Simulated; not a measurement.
# ScPt3: response to strain

ScPt3 is deformed so: equal xx and yy strain of +2 %. What stress and forces result, by LAPW, PAW and all-electron datasets made for the crystal?

Computed with an electronic-structure code (DFT PBEsol, scalar-relativistic, unless a step's input says otherwise).

### Step 1. The starting structure

It takes space group Pm-3m (No. 221, cubic). Conventional cell: a = 3.954 Å, b = 3.954 Å, c = 3.954 Å, α = 90.00°, β = 90.00°, γ = 90.00°. Sc (site symmetry m-3m) is surrounded by 12 Pt at 2.80 Å. Around Pt (site symmetry 4/mmm) lie 4 Sc at 2.80 Å and 8 Pt at 2.80 Å.

As a file:

```cif
data_structure
_symmetry_space_group_name_H-M 'P 1'
_symmetry_Int_Tables_number 1
_cell_length_a 3.9540
_cell_length_b 3.9540
_cell_length_c 3.9540
_cell_angle_alpha 90.000
_cell_angle_beta 90.000
_cell_angle_gamma 90.000
_cell_volume 61.82
loop_
_atom_site_label
_atom_site_type_symbol
_atom_site_fract_x
_atom_site_fract_y
_atom_site_fract_z
_atom_site_occupancy
Sc1 Sc 0.00000 0.00000 0.00000 1
Pt1 Pt 0.00000 0.50000 0.50000 1
Pt2 Pt 0.50000 0.00000 0.50000 1
Pt3 Pt 0.50000 0.50000 0.00000 1
```

Atoms are numbered in the order of the input: Sc1, Pt2, Pt3, Pt4.

### Step 2. The deformed structure

Space group Pm-3m before, P4/mmm after.

### Step 3. All-electron LAPW

input.yaml

```yaml
crystal:
  lattice:
    - [4.03308, 0.0, 0.0]
    - [0.0, 4.03308, 0.0]
    - [0.0, 0.0, 3.954]
  atoms:
    - { symbol: Sc, position: [0.0, 0.0, 0.0] }
    - { symbol: Pt, position: [0.0, 0.5, 0.5] }
    - { symbol: Pt, position: [0.5, 0.0, 0.5] }
    - { symbol: Pt, position: [0.5, 0.5, 0.0] }
kpoints:
  mp_grid: { grid: [9, 9, 9] }
  band_path:
    path:
      - [0.0, 0.0, 0.0]
      - [0.0, 0.5, 0.0]
      - [0.5, 0.5, 0.0]
      - [0.0, 0.0, 0.0]
      - [0.0, 0.0, 0.5]
      - [0.0, 0.5, 0.5]
      - [0.5, 0.5, 0.5]
      - [0.0, 0.0, 0.5]
      - [0.0, 0.5, 0.0]
    npoints: 5
scf:
  occupations: { method: fermi_dirac, width: 0.03 }
hamiltonian:
  xc: pbesol
  pseudopotentials: { kind: all_electron, lapw: { basis_error: 0.0005 } }
output:
  forces: true
  stress: true
  eigenvalues: true
```

Started as:

```console
dft run input.yaml --threads 1 --pin off --max-ram 4096MiB --backend cpu --events-out ev --progress --plain --runs-dir out
```

### Step 4. PAW with frozen cores

input.yaml

```yaml
crystal:
  lattice:
    - [4.03308, 0.0, 0.0]
    - [0.0, 4.03308, 0.0]
    - [0.0, 0.0, 3.954]
  atoms:
    - { symbol: Sc, position: [0.0, 0.0, 0.0] }
    - { symbol: Pt, position: [0.0, 0.5, 0.5] }
    - { symbol: Pt, position: [0.5, 0.0, 0.5] }
    - { symbol: Pt, position: [0.5, 0.5, 0.0] }
kpoints:
  mp_grid: { grid: [9, 9, 9] }
scf:
  occupations: { method: fermi_dirac, width: 0.03 }
hamiltonian:
  xc: pbesol
  pseudopotentials: { kind: paw }
output:
  forces: true
  stress: true
  eigenvalues: true
  efg: { contact_densities: true }
  write_density: true
  write_potential: true
  elf: true
  volumetric_format: npy
```

### Step 5. All-electron PAW on datasets made for the crystal

Edit input.yaml of step 4 so:

```diff
@@ -16,3 +16,3 @@
   xc: pbesol
-  pseudopotentials: { kind: paw }
+  pseudopotentials: { kind: all_electron, datasets: crystal }
 output:
@@ -22,5 +22 @@
   efg: { contact_densities: true }
-  write_density: true
-  write_potential: true
-  elf: true
-  volumetric_format: npy
```

(Steps that only read results are left out.)

**Question.** What will these runs give? Wanted: pressure; largest shear or deviatoric stress.

The runs gave:

| quantity | value |
| --- | --- |
| pressure | LAPW -8.33, PAW -8.33, crystal datasets -8.33 GPa |
| largest shear or deviatoric stress (LAPW) | 1.71 GPa |

The largest part of the stress beyond the pressure is 1.71 GPa in size, in the zz component; the atoms are carried along and not relaxed. No run of the undeformed cell stands beside it, so pressure and stress hold what the given cell had before the change, as far as its symmetry allows. PAW: stress within 0.01 GPa of LAPW. Crystal datasets: stress within 0.01 GPa of LAPW. Spin-orbit coupling is left out, though the cell holds Pt; in elements this heavy it can shift bands and gaps by tenths of an eV.

Time and hardware: 3 timed runs behind this (inputs of 4 atoms) took 15 s to 3.9 min of wall time each, on one thread of Arm Neoverse V1. The hosts were shared, so the times are rough. The program was a development build.
